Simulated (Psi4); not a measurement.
**GaCl (SMILES [Cl][Ga]): FNO-CCSD(T)/6-31G(d) (spherical functions, occ tolerance 0.0003, sweep point 2)**

Aim: the energy change on altering one bond length of GaCl at FNO-CCSD(T)/6-31G* (spherical functions, occ tolerance 0.0003, sweep point 2), from 2 runs. 

Program for the calculation: Psi4 1.11.

6 further runs of the same task are left out: 4 that didn't finish, 2 set aside as unsound or not needed.

## (1) The structure to begin with

GaCl has 2 atoms, charge 0, and is taken as a singlet. SMILES: `[Cl][Ga]`. Geometry: a GFN2-xTB relaxation, a rough one for these elements and not checked as a minimum.

Bond lengths: Cl1–Ga2 2.169 Å.

## (2) A single-point energy at FNO-CCSD(T)/6-31G(d) (spherical functions, occ tolerance 0.0003, sweep point 2)

Input file job.dat:

```
memory 1600 MB

molecule m {
  Cl     0.00000000     0.00000000     0.00000000
  Ga     0.00000000     0.00000000     4.09806007
  units bohr
  symmetry c1
}

set basis 6-31G*
set puream true
set scf_type pk
set dft_radial_points 99
set dft_spherical_points 590
set num_frozen_docc 14
set occ_tolerance 0.0003

e, wfn = energy('fno-ccsd(t)', return_wfn=True)
```

Command:

```
psi4 job.dat job.out -n 1
```

job.out:

```text
Psi4 1.11 release

   => Loading Basis Set <=

    Name: 6-31G*
    Role: ORBITAL
    Keyword: BASIS

         ---------------------------------------------------------
                                   SCF
                              RHF Reference
                        1 Threads,   1525 MiB Core
         ---------------------------------------------------------

  ==> Geometry <==

    Molecular point group: c1
    Full point group: C_inf_v

    Geometry (in Bohr), charge = 0, multiplicity = 1:

       Center              X                  Y                   Z               Mass
    ------------   -----------------  -----------------  -----------------  -----------------
         CL           0.000000000000     0.000000000000    -2.718732379997    34.968852682000
         GA           0.000000000000     0.000000000000     1.379327690003    68.925573500000

  Running in c1 symmetry.

  Rotational constants: A = ************  B =      0.15451  C =      0.15451 [cm^-1]
  Rotational constants: A = ************  B =   4632.21566  C =   4632.21566 [MHz]
  Nuclear repulsion =  128.597431711146214

  Charge       = 0
  Multiplicity = 1
  Electrons    = 48
  Nalpha       = 24
  Nbeta        = 24

  ==> Algorithm <==

  SCF Algorithm Type is PK.
  DIIS enabled.
  MOM disabled.
  Fractional occupation disabled.
  Guess Type is SAD.
  Energy threshold   = 1.00e-08
  Density threshold  = 1.00e-08
  Integral threshold = 1.00e-12

  ==> Primary Basis <==

  Basis Set: 6-31G*
    Blend: 6-31G*
    Number of shells: 20
    Number of basis functions: 50
    Number of Cartesian functions: 54
    Spherical Harmonics?: true
    Max angular momentum: 2

  ==> Integral Setup <==

  Using in-core PK algorithm.
   Calculation information:
      Number of atoms:                   2
      Number of AO shells:              20
      Number of primitives:             70
      Number of atomic orbitals:        54
      Number of basis functions:        50

      Integral cutoff                 1.00e-12
      Number of threads:                 1

  Performing in-core PK
  Using 1626900 doubles for integral storage.
  We computed 20048 shell quartets total.
  Whereas there are 22155 unique shell quartets.

  ==> DiskJK: Disk-Based J/K Matrices <==

    J tasked:                  Yes
    K tasked:                  Yes
    wK tasked:                  No
    Memory [MiB]:             1144
    Schwarz Cutoff:          1E-12

  Minimum eigenvalue in the overlap matrix is 3.8788262605E-02.
  Reciprocal condition number of the overlap matrix is 1.2262330617E-02.
    Using symmetric orthogonalization.

  ==> Pre-Iterations <==

  SCF Guess: Superposition of Atomic Densities via on-the-fly atomic UHF (no occupation information).

   -------------------------
    Irrep   Nso     Nmo
   -------------------------
     A         50      50
   -------------------------
    Total      50      50
   -------------------------

  ==> Iterations <==

                        Total Energy        Delta E     RMS |[F,P]|

   @RHF iter SAD: -2377.80691579129689   -2.37781e+03   0.00000e+00
   @RHF iter   1: -2381.14850239031784   -3.34159e+00   5.04228e-02 DIIS/ADIIS
   @RHF iter   2: -2381.58298912559576   -4.34487e-01   4.69321e-02 DIIS/ADIIS
   @RHF iter   3: -2382.50960778175249   -9.26619e-01   4.09565e-03 DIIS/ADIIS
   @RHF iter   4: -2382.51804452662191   -8.43674e-03   4.35536e-04 DIIS/ADIIS
   @RHF iter   5: -2382.51841185152944   -3.67325e-04   9.58058e-05 DIIS
   @RHF iter   6: -2382.51844025515038   -2.84036e-05   2.03997e-05 DIIS
   @RHF iter   7: -2382.51844238051262   -2.12536e-06   4.78226e-06 DIIS
   @RHF iter   8: -2382.51844250736576   -1.26853e-07   7.72359e-07 DIIS
   @RHF iter   9: -2382.51844250979457   -2.42881e-09   1.05893e-07 DIIS
   @RHF iter  10: -2382.51844250983004   -3.54703e-11   2.26202e-08 DIIS
   @RHF iter  11: -2382.51844250983504   -5.00222e-12   3.41800e-09 DIIS
  Energy and wave function converged.

  ==> Post-Iterations <==

    Orbital Energies [Eh]
    ---------------------

    Doubly Occupied:

       1A   -378.862163     2A   -104.784819     3A    -48.238421
       4A    -42.567250     5A    -42.567250     6A    -42.566161
       7A    -10.526083     8A     -7.993501     9A     -7.991826
      10A     -7.991826    11A     -6.446604    12A     -4.534855
      13A     -4.534855    14A     -4.531866    15A     -1.226908
      16A     -1.223592    17A     -1.223592    18A     -1.220161
      19A     -1.220161    20A     -1.054542    21A     -0.551180
      22A     -0.450536    23A     -0.450536    24A     -0.349455

    Virtual:

      25A      0.031636    26A      0.031636    27A      0.103196
      28A      0.165880    29A      0.242212    30A      0.242212
      31A      0.315069    32A      0.544343    33A      0.562408
      34A      0.562408    35A      0.571030    36A      0.571030
      37A      0.693792    38A      0.693792    39A      0.748281
      40A      0.862815    41A      1.175617    42A      1.175617
      43A      1.260463    44A      1.260463    45A      1.492845
      46A      3.250634    47A      3.250634    48A      3.298368
      49A      3.298368    50A      3.361190

    Final Occupation by Irrep:
              A
    DOCC [    24 ]
    NA   [    24 ]
    NB   [    24 ]

  @RHF Final Energy: -2382.51844250983504

   => Energetics <=

    Nuclear Repulsion Energy =            128.5974317111462142
    One-Electron Energy =               -3576.0154634865939443
    Two-Electron Energy =                1064.8995892656128035
    Total Energy =                      -2382.5184425098350403

Computation Completed

Properties will be evaluated at   0.000000,   0.000000,   0.000000 [a0]

Properties computed using the SCF density matrix

 Multipole Moments:

 ------------------------------------------------------------------------------------
     Multipole            Electronic (a.u.)      Nuclear  (a.u.)        Total (a.u.)
 ------------------------------------------------------------------------------------

 L = 1.  Multiply by 2.5417464519 to convert [e a0] to [Debye]
 Dipole X            :         -0.0000000            0.0000000           -0.0000000
 Dipole Y            :         -0.0000000            0.0000000           -0.0000000
 Dipole Z            :          4.3142575           -3.4592921            0.8549654
 Magnitude           :                                                    0.8549654

 ------------------------------------------------------------------------------------

	total time  =          2 seconds =       0.03 minutes
 MINTS: Wrapper to libmints.

   Calculation information:
      Number of threads:                 1
      Number of atoms:                   2
      Number of AO shells:              20
      Number of SO shells:              20
      Number of primitives:             70
      Number of atomic orbitals:        54
      Number of basis functions:        50

      Number of irreps:                  1
      Integral cutoff                 1.00e-12
      Number of functions per irrep: [  50 ]

 OEINTS: Overlap, kinetic, potential, dipole, and quadrupole integrals
         stored in file 35.

      Computing two-electron integrals...done
      Computed 162090 non-zero two-electron integrals.
        Stored in file 33.

        *******************************************************
        *                                                     *
        *               Frozen Natural Orbitals               *
        *                                                     *
        *******************************************************

        ==> Transform (OV|OV) integrals <==

	Presorting SO-basis two-electron integrals.
	Sorting File: SO Ints (nn|nn) nbuckets = 1
	Constructing frozen core operators
	Starting first half-transformation.
	Sorting half-transformed integrals.
	First half integral transformation complete.
	Starting second half-transformation.
	Two-electron integral transformation complete.

        ==> Build MP2 amplitudes, OPDM, and NOs <==

        OS MP2 correlation energy:            -0.242598714914
        SS MP2 correlation energy:            -0.107375658188
        MP2 correlation energy:               -0.349974373102
      * MP2 total energy:                  -2382.868416882937

        Cutoff for significant NO occupancy: 3.000e-04

        No. virtuals per irrep (original):  [  26 ]
        No. virtuals per irrep (truncated): [  23 ]

        Retaining 23 of 26 virtual orbitals.

	total time  =          0 seconds =       0.00 minutes

        ==> Transform all two-electron integrals <==

	Presorting SO-basis two-electron integrals.
	Sorting File: SO Ints (nn|nn) nbuckets = 1
	Constructing frozen core operators
	Starting first half-transformation.
	Sorting half-transformed integrals.
	First half integral transformation complete.
	Starting second half-transformation.
	Two-electron integral transformation complete.

	total time  =          1 seconds =       0.02 minutes

        **********************************************************
        *                                                        *
        *                   CCSD Integral Sort                   *
        *                                                        *
        **********************************************************

        CC integral sort will use                      3.49 mb

        Number of (ab|cd) temporary files:                2
        Number of (ab|ci) temporary files:                3
        Starting temporary file number:                 270

        Initial sort........done.

        Sort (IJ|KL)........done.
        Sort (IJ|KA) 1/2....done.
        Sort (IJ|KA) 2/2....done.
        Sort (IA|JB)........done.
        Sort (IJ|AB)........done.
        Sort (IA|BC) 1/3....done.
        Sort (IA|BC) 2/3....done.
        Sort (IA|BC) 3/3....done.
        Sort (AB|CD) 1/2....done.
        Sort (AB|CD) 2/2....done.

	total time  =          0 seconds =       0.00 minutes

        *****************************************************
        *                                                   *
        *                       CCSD                        *
        *                                                   *
        *****************************************************

  ==> Input parameters <==

        Freeze core orbitals?                 yes
        Use frozen natural orbitals?          yes
        r_convergence:                  1.000e-07
        e_convergence:                  1.000e-06
        Number of DIIS vectors:                 8
        Number of frozen core orbitals:        14
        Number of active occupied orbitals:    10
        Number of active virtual orbitals:     23
        Number of frozen virtual orbitals:      3

  ==> Memory <==

        available memory =                           1525.88 mb
        minimum memory requirements for CCSD =          1.23 mb
        (T) algorithm:                                  1.02 mb (low-memory)
        memory requirements for CCSD(T) =               1.02 mb

  ==> Define tiling <==

        v(ab,cd) diagrams will be evaluated in   1 blocks.
        v(ab,ci) diagrams will be evaluated in   1 blocks over ov2.
        v(ab,ci) diagrams will be evaluated in   1 blocks over ov.

  Allocate cpu memory (     2.15 mb).....done.
  Initialize cpu memory..................done.

  ==> MP4(SDQ) <==

        1st-order doubles amplitudes...............done.
        MP2 energy.................................done.
        MP3 energy.................................done.
        2nd-order singles and doubles amplitudes...done.
        MP4(SD)....................................done.
        MP4(Q).....................................done.

  Begin singles and doubles coupled cluster iterations

   Iter  DIIS          Energy       d(Energy)          |d(T)|     time
      0   0 1   -0.3526066740   -0.3526066740    0.0239015329        0
      1   1 1   -0.3511755878    0.0014310862    0.0108004979        0
      2   2 1   -0.3528031926   -0.0016276048    0.0046960156        0
      3   3 1   -0.3529201245   -0.0001169319    0.0021430464        0
      4   4 1   -0.3528753841    0.0000447404    0.0002661308        1
      5   5 1   -0.3528842273   -0.0000088432    0.0000694837        0
      6   6 1   -0.3528860836   -0.0000018563    0.0000287555        0
      7   7 1   -0.3528851011    0.0000009825    0.0000058379        0
      8   8 1   -0.3528851214   -0.0000000203    0.0000020050        0
      9   8 2   -0.3528851558   -0.0000000344    0.0000003940        0
     10   8 3   -0.3528851522    0.0000000036    0.0000001284        0
     11   8 4   -0.3528851601   -0.0000000079    0.0000000372        0

  CCSD iterations converged!

        T1 diagnostic:                         0.011426134144
        D1 diagnostic:                         0.024415903650

        OS MP2 FNO correction:                -0.000761730310
        SS MP2 FNO correction:                -0.000217632478
        MP2 FNO correction:                   -0.000979362787

        OS MP2 correlation energy:            -0.242598714914
        SS MP2 correlation energy:            -0.107375658188
        MP2 correlation energy:               -0.349974373102
      * MP2 total energy:                  -2382.868416882937

        OS MP2.5 correlation energy:          -0.244962674194
        SS MP2.5 correlation energy:          -0.100683317581
        MP2.5 correlation energy:             -0.345645991776
      * MP2.5 total energy:                -2382.864088501611

        OS MP3 correlation energy:            -0.247326633474
        SS MP3 correlation energy:            -0.093990976975
        MP3 correlation energy:               -0.341317610449
      * MP3 total energy:                  -2382.859760120284

        OS MP4(SDQ) correlation energy:       -0.259277587184
        SS MP4(SDQ) correlation energy:       -0.096037836027
        MP4(SDQ) correlation energy:          -0.357130560617
      * MP4(SDQ) total energy:             -2382.875573070452

        OS CCSD correlation energy:           -0.258247756713
        SS CCSD correlation energy:           -0.095616766209
        CCSD correlation energy:              -0.353864522921
      * CCSD total energy:                 -2382.872307032756

  Total time for CCSD iterations:        0.36 s (user)
                                         0.32 s (system)
                                            1 s (total)

  Time per iteration:                    0.03 s (user)
                                         0.03 s (system)
                                         0.09 s (total)

	total time  =          1 seconds =       0.02 minutes

        ==> Resort (ov|vv) integrals for low-memory (T) computation <==

        *******************************************************
        *                                                     *
        *                      CCSD(T)                        *
        *                                                     *
        *******************************************************

        Using low-memory algorithm.

        num_threads:                      1
        available memory:        1525.88 mb
        memory requirements:        1.02 mb

        Number of abc combinations: 2300

        Computing (T) correction...

        % complete  total time
              10.0         0 s
              20.0         0 s
              30.0         0 s
              40.0         1 s
              50.0         1 s
              60.0         1 s
              70.0         1 s
              80.0         1 s
              90.0         1 s

        (T) energy                            -0.008384345752

        CCSD(T) correlation energy            -0.362248868673
      * CCSD(T) total energy               -2382.880691378508

	total time  =          1 seconds =       0.02 minutes

    Psi4 run time: 0:00:04.50
```

It took 6.3 s on 1 thread of AMD EPYC 7R43 (Zen 3), shared host; peak memory 0.21 GiB.

(Continued in part 2 of 2.)
